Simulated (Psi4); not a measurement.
# M06-2X/pcseg-3 (density fitting, sweep point 4) run of [SiF5]− (SMILES F[Si-](F)(F)(F)F)

Aim: the vertical ionisation energy of [SiF5]− at M06-2X/pcseg-3 (density fitting, sweep point 4), from 2 runs. 

The results are computed with Psi4 1.11.

## 1. The molecule

[SiF5]−: 6 atoms, total charge -1, spin state singlet. SMILES: `F[Si-](F)(F)(F)F`. Geometry: relaxed at PBE0-D4/def2-TZVPD.

Bond lengths: F1–Si2 1.669 Å, Si2–F3 1.628 Å, Si2–F4 1.628 Å, Si2–F5 1.669 Å, Si2–F6 1.627 Å. Angles: F1–Si2–F3 90.0°, F1–Si2–F4 90.0°, F1–Si2–F5 180.0°, F1–Si2–F6 90.0°, F3–Si2–F4 120.0°, F3–Si2–F5 90.0°, F3–Si2–F6 120.0°, F4–Si2–F5 90.0°, F4–Si2–F6 120.0°, F5–Si2–F6 90.0°.

## 2. The energy at M06-2X/pcseg-3 (density fitting, sweep point 4)

job.inp

```
memory 1600 mb

molecule system {
  -1 1
  F     -0.716900    -1.106000     1.023500
  Si     0.000000     0.000000     0.000000
  F     -1.466700     0.583500    -0.396400
  F      0.651500    -1.218400    -0.860200
  F      0.716500     1.105800    -1.024000
  F      0.815500     0.635100     1.257000
  symmetry c1
}

set globals {
  puream true
  scf_type df
  dft_radial_points 99
  dft_spherical_points 590
}

energy_value, wavefunction = energy('m06-2x/pcseg-3', return_wfn=True)
```

Run with:

```
$ psi4 -n 1 job.inp job.out
```

job.out:

```text
Psi4 1.11 release

   => Loading Basis Set <=

    Name: PCSEG-3
    Role: ORBITAL
    Keyword: BASIS

         ---------------------------------------------------------
                                   SCF
                              RKS Reference
                        1 Threads,   1525 MiB Core
         ---------------------------------------------------------

  ==> Geometry <==

    Molecular point group: c1
    Full point group: C1

    Geometry (in Angstrom), charge = -1, multiplicity = 1:

       Center              X                  Y                   Z               Mass
    ------------   -----------------  -----------------  -----------------  -----------------
         F           -0.716884550243    -1.106000000000     1.023515449757    18.998403162730
         SI           0.000015449757     0.000000000000     0.000015449757    27.976926534650
         F           -1.466684550243     0.583500000000    -0.396384550243    18.998403162730
         F            0.651515449757    -1.218400000000    -0.860184550243    18.998403162730
         F            0.716515449757     1.105800000000    -1.023984550243    18.998403162730
         F            0.815515449757     0.635100000000     1.257015449757    18.998403162730

  Running in c1 symmetry.

  Rotational constants: A =      0.11167  B =      0.09300  C =      0.09297 [cm^-1]
  Rotational constants: A =   3347.67523  B =   2788.00933  C =   2787.25708 [MHz]
  Nuclear repulsion =  371.609766715428236

  Charge       = -1
  Multiplicity = 1
  Electrons    = 60
  Nalpha       = 30
  Nbeta        = 30

  ==> Algorithm <==

  SCF Algorithm Type is DF.
  DIIS enabled.
  MOM disabled.
  Fractional occupation disabled.
  Guess Type is SAD.
  Energy threshold   = 1.00e-06
  Density threshold  = 1.00e-06
  Integral threshold = 1.00e-12

  ==> Primary Basis <==

  Basis Set: PCSEG-3
    Blend: PCSEG-3
    Number of shells: 98
    Number of basis functions: 364
    Number of Cartesian functions: 460
    Spherical Harmonics?: true
    Max angular momentum: 4

  ==> DFT Potential <==

   => LibXC <=

    Version 7.1.2

   => Composite Functional: M06-2X <=

    Deriv               =              1
    GGA                 =           TRUE
    Meta                =           TRUE

    Exchange Hybrid     =           TRUE
    MP2 Hybrid          =          FALSE

   => Exchange Functionals <=

    1.0000   XC_HYB_MGGA_X_M06_2X

   => Exact (HF) Exchange <=

    0.5400               HF

   => Correlation Functionals <=

    1.0000   XC_MGGA_C_M06_2X

   => LibXC Density Thresholds  <==

    XC_MGGA_C_M06_2X:  1.00E-12
    XC_HYB_MGGA_X_M06_2X:  1.00E-15

   => Molecular Quadrature <=

    Radial Scheme          =       TREUTLER
    Pruning Scheme         =           NONE
    Nuclear Scheme         =       TREUTLER

    Blocking Scheme        =         OCTREE
    BS radius alpha        =              1
    Pruning alpha          =              1
    Radial Points          =             99
    Spherical Points       =            590
    Total Points           =         338419
    Total Blocks           =           2492
    Max Points             =            256
    Max Functions          =            336
    Weights Tolerance      =       1.00E-15

   => Loading Basis Set <=

    Name: (PCSEG-3 AUX)
    Role: JKFIT
    Keyword: DF_BASIS_SCF

  ==> Integral Setup <==

  DFHelper Memory: AOs need 0.504 GiB; user supplied 0.504 GiB.
  SCF_SUBTYPE=INCORE selected. In-core MEM_DF algorithm will be used.
  Using in-core AOs.

  ==> MemDFJK: Density-Fitted J/K Matrices <==

    J tasked:                   Yes
    K tasked:                   Yes
    wK tasked:                   No
    Memory [MiB]:               515
    Algorithm:                 Core
    Schwarz Cutoff:           1E-12
    Mask sparsity (%):       6.3519
    Fitting Condition:        1E-10

   => Auxiliary Basis Set <=

  Basis Set: (PCSEG-3 AUX)
    Blend: DEF2-UNIVERSAL-JKFIT
    Number of shells: 163
    Number of basis functions: 513
    Number of Cartesian functions: 620
    Spherical Harmonics?: true
    Max angular momentum: 4

  Cached 10.0% of DFT collocation blocks in 0.583 [GiB].

  Minimum eigenvalue in the overlap matrix is 7.8156345696E-05.
  Reciprocal condition number of the overlap matrix is 1.0418701384E-05.
    Using symmetric orthogonalization.

  ==> Pre-Iterations <==

  SCF Guess: Superposition of Atomic Densities via on-the-fly atomic UHF (no occupation information).

   -------------------------
    Irrep   Nso     Nmo
   -------------------------
     A        364     364
   -------------------------
    Total     364     364
   -------------------------

  ==> Iterations <==

                           Total Energy        Delta E     RMS |[F,P]|

   @DF-RKS iter SAD:  -788.03052916327101   -7.88031e+02   0.00000e+00
   @DF-RKS iter   1:  -789.04191371508875   -1.01138e+00   2.11677e-03 ADIIS/DIIS
   @DF-RKS iter   2:  -789.03076634217564    1.11474e-02   2.38518e-03 ADIIS/DIIS
   @DF-RKS iter   3:  -789.21891870102218   -1.88152e-01   8.98462e-05 DIIS
   @DF-RKS iter   4:  -789.21921561037300   -2.96909e-04   3.21500e-05 DIIS
   @DF-RKS iter   5:  -789.21925622125525   -4.06109e-05   8.43784e-06 DIIS
   @DF-RKS iter   6:  -789.21925820623835   -1.98498e-06   4.02815e-06 DIIS
   @DF-RKS iter   7:  -789.21925879133289   -5.85095e-07   4.29747e-07 DIIS
  Energy and wave function converged.

  ==> Post-Iterations <==

   Electrons on quadrature grid:
      Ntotal   =   59.9999998578 ; deviation = -1.422e-07

    Orbital Energies [Eh]
    ---------------------

    Doubly Occupied:

       1A    -66.900411     2A    -25.032309     3A    -25.032287
       4A    -25.032280     5A    -24.998413     6A    -24.998410
       7A     -5.435966     8A     -3.751666     9A     -3.751662
      10A     -3.749327    11A     -1.160637    12A     -1.128473
      13A     -1.128457    14A     -1.096754    15A     -1.080972
      16A     -0.482690    17A     -0.409688    18A     -0.409679
      19A     -0.402128    20A     -0.368834    21A     -0.368815
      22A     -0.347481    23A     -0.347456    24A     -0.321333
      25A     -0.318514    26A     -0.298828    27A     -0.289389
      28A     -0.289380    29A     -0.269644    30A     -0.269597

    Virtual:

      31A      0.193203    32A      0.193213    33A      0.201767
      34A      0.245782    35A      0.374927    36A      0.374933
      37A      0.376397    38A      0.408203    39A      0.408317
      40A      0.417686    41A      0.417695    42A      0.430718
      43A      0.441359    44A      0.481480    45A      0.483567
      46A      0.483573    47A      0.489202    48A      0.499922
      49A      0.516275    50A      0.516343    51A      0.531270
      52A      0.531291    53A      0.589470    54A      0.661975
      55A      0.662053    56A      0.685912    57A      0.685927
      58A      0.766944    59A      0.799664    60A      0.864405
      61A      0.864453    62A      0.916670    63A      0.916771
      64A      1.091904    65A      1.092204    66A      1.113267
      67A      1.113377    68A      1.162429    69A      1.162543
      70A      1.189308    71A      1.238956    72A      1.245532
      73A      1.245570    74A      1.261809    75A      1.261816
      76A      1.263581    77A      1.264933    78A      1.280913
      79A      1.280992    80A      1.298095    81A      1.298121
      82A      1.302903    83A      1.323877    84A      1.342116
      85A      1.342126    86A      1.350962    87A      1.372015
      88A      1.372063    89A      1.413859    90A      1.413865
      91A      1.425569    92A      1.454934    93A      1.493667
      94A      1.493707    95A      1.500303    96A      1.500404
      97A      1.561936    98A      1.601336    99A      1.603310
     100A      1.603371   101A      1.634215   102A      1.634471
     103A      1.764100   104A      1.764220   105A      1.915458
     106A      1.915866   107A      1.916603   108A      1.984805
     109A      1.995624   110A      1.995696   111A      2.035727
     112A      2.050975   113A      2.072185   114A      2.072224
     115A      2.135705   116A      2.190644   117A      2.190772
     118A      2.290537   119A      2.705025   120A      2.762438
     121A      2.762542   122A      2.866364   123A      2.966423
     124A      2.966500   125A      2.971537   126A      2.971599
     127A      2.984371   128A      3.109280   129A      3.109297
     130A      3.128741   131A      3.131013   132A      3.248844
     133A      3.250559   134A      3.250732   135A      3.291775
     136A      3.291824   137A      3.301032   138A      3.301162
     139A      3.327373   140A      3.327515   141A      3.390889
     142A      3.391019   143A      3.396406   144A      3.444048
     145A      3.444139   146A      3.510089   147A      3.522258
     148A      3.522398   149A      3.559419   150A      3.670751
     151A      3.737439   152A      3.843923   153A      3.843948
     154A      3.845344   155A      3.845369   156A      3.869789
     157A      3.905245   158A      3.905306   159A      3.922065
     160A      3.974544   161A      3.974561   162A      4.003879
     163A      4.019916   164A      4.019992   165A      4.022026
     166A      4.039852   167A      4.111905   168A      4.111998
     169A      4.128038   170A      4.150493   171A      4.177251
     172A      4.177414   173A      4.254732   174A      4.254851
     175A      4.308447   176A      4.308546   177A      4.347909
     178A      4.359179   179A      4.402747   180A      4.487118
     181A      4.487733   182A      4.500314   183A      4.500377
     184A      4.521247   185A      4.521260   186A      4.559189
     187A      4.559246   188A      4.559371   189A      4.636293
     190A      4.673441   191A      4.702810   192A      4.702920
     193A      4.710488   194A      4.760258   195A      4.779883
     196A      4.780171   197A      4.799865   198A      4.799951
     199A      4.829747   200A      4.894753   201A      4.895073
     202A      5.000040   203A      5.000213   204A      5.100715
     205A      5.100771   206A      5.122310   207A      5.353730
     208A      5.353978   209A      5.359999   210A      5.412225
     211A      5.412768   212A      5.462081   213A      5.564376
     214A      5.564575   215A      5.608017   216A      5.608240
     217A      5.662370   218A      5.760443   219A      6.204668
     220A      6.330655   221A      6.552516   222A      6.552719
     223A      6.723670   224A      8.378647   225A      8.378687
     226A      8.388381   227A      8.388531   228A      8.390956
     229A      8.396346   230A      8.396427   231A      8.407349
     232A      8.414828   233A      8.415049   234A      8.415489
     235A      8.415650   236A      8.415765   237A      8.428013
     238A      8.428265   239A      8.428290   240A      8.434501
     241A      8.435361   242A      8.444797   243A      8.445336
     244A      8.445620   245A      8.447194   246A      8.447725
     247A      8.481245   248A      8.506471   249A      8.506500
     250A      8.506830   251A      8.529882   252A      8.530050
     253A      8.549603   254A      8.549663   255A      8.578666
     256A      8.581255   257A      8.600582   258A      8.602167
     259A      8.602319   260A      8.610734   261A      8.638358
     262A      8.638381   263A      8.657746   264A      8.663351
     265A      8.663362   266A      8.667396   267A      8.667448
     268A      8.726548   269A      8.726837   270A      8.753283
     271A      8.753498   272A      8.803869   273A      8.803939
     274A      8.812040   275A      8.812893   276A      8.818074
     277A      8.818276   278A      8.928625   279A      9.010281
     280A      9.044047   281A      9.044083   282A      9.067067
     283A      9.067136   284A      9.077911   285A      9.129898
     286A      9.278988   287A      9.279653   288A      9.405195
     289A      9.405432   290A      9.477681   291A      9.616961
     292A      9.616978   293A      9.847496   294A     11.563272
     295A     11.574662   296A     11.574931   297A     11.599182
     298A     11.599363   299A     11.617023   300A     11.623721
     301A     11.639853   302A     11.648908   303A     11.674146
     304A     11.695430   305A     11.695448   306A     11.826932
     307A     11.839484   308A     11.847506   309A     11.847738
     310A     11.881037   311A     11.881155   312A     11.926483
     313A     11.926529   314A     12.027361   315A     12.237621
     316A     12.237688   317A     12.274709   318A     12.274742
     319A     12.309555   320A     12.331477   321A     12.331945
     322A     12.387148   323A     12.414675   324A     12.414839
     325A     12.462498   326A     12.462717   327A     12.580830
     328A     12.729378   329A     14.908090   330A     16.239950
     331A     16.240034   332A     16.747373   333A     16.747557
     334A     17.325511   335A     26.988968   336A     27.029174
     337A     27.029308   338A     27.036817   339A     27.036919
     340A     27.067139   341A     27.067230   342A     27.081344
     343A     27.084033   344A     27.084136   345A     27.198864
     346A     27.200076   347A     27.200157   348A     27.215653
     349A     27.215798   350A     27.260522   351A     27.260895
     352A     27.280217   353A     27.291872   354A     27.291922
     355A     27.404267   356A     27.414330   357A     27.489041
     358A     27.489094   359A     27.614719   360A     55.998507
     361A     56.155651   362A     56.203084   363A     56.203303
     364A     56.684421

    Final Occupation by Irrep:
              A
    DOCC [    30 ]
    NA   [    30 ]
    NB   [    30 ]

  @DF-RKS Final Energy:  -789.21925879133289

   => Energetics <=

    Nuclear Repulsion Energy =            371.6097667154282362
    One-Electron Energy =               -1853.6997305777795191
    Two-Electron Energy =                 728.0969658760335506
    DFT Exchange-Correlation Energy =     -35.2262608050150874
    Empirical Dispersion Energy =           0.0000000000000000
    VV10 Nonlocal Energy =                  0.0000000000000000
    Total Energy =                       -789.2192587913328907

Computation Completed

Properties will be evaluated at   0.000000,   0.000000,   0.000000 [a0]

Properties computed using the SCF density matrix

 Multipole Moments:

 ------------------------------------------------------------------------------------
     Multipole            Electronic (a.u.)      Nuclear  (a.u.)        Total (a.u.)
 ------------------------------------------------------------------------------------

 L = 1.  Multiply by 2.5417464519 to convert [e a0] to [Debye]
 Dipole X            :          0.0000074            0.0000218            0.0000292
 Dipole Y            :         -0.0000161           -0.0000000           -0.0000161
 Dipole Z            :          0.0000116            0.0000218            0.0000334
 Magnitude           :                                                    0.0000472

 ------------------------------------------------------------------------------------

	total time  =         63 seconds =       1.05 minutes

    Psi4 run time: 0:01:03.50
```

Wall time 65 s (1 thread of Intel Xeon 6975P-C (Granite Rapids), shared host); peak memory 1.4 GiB.

[end of part 1 of 2]
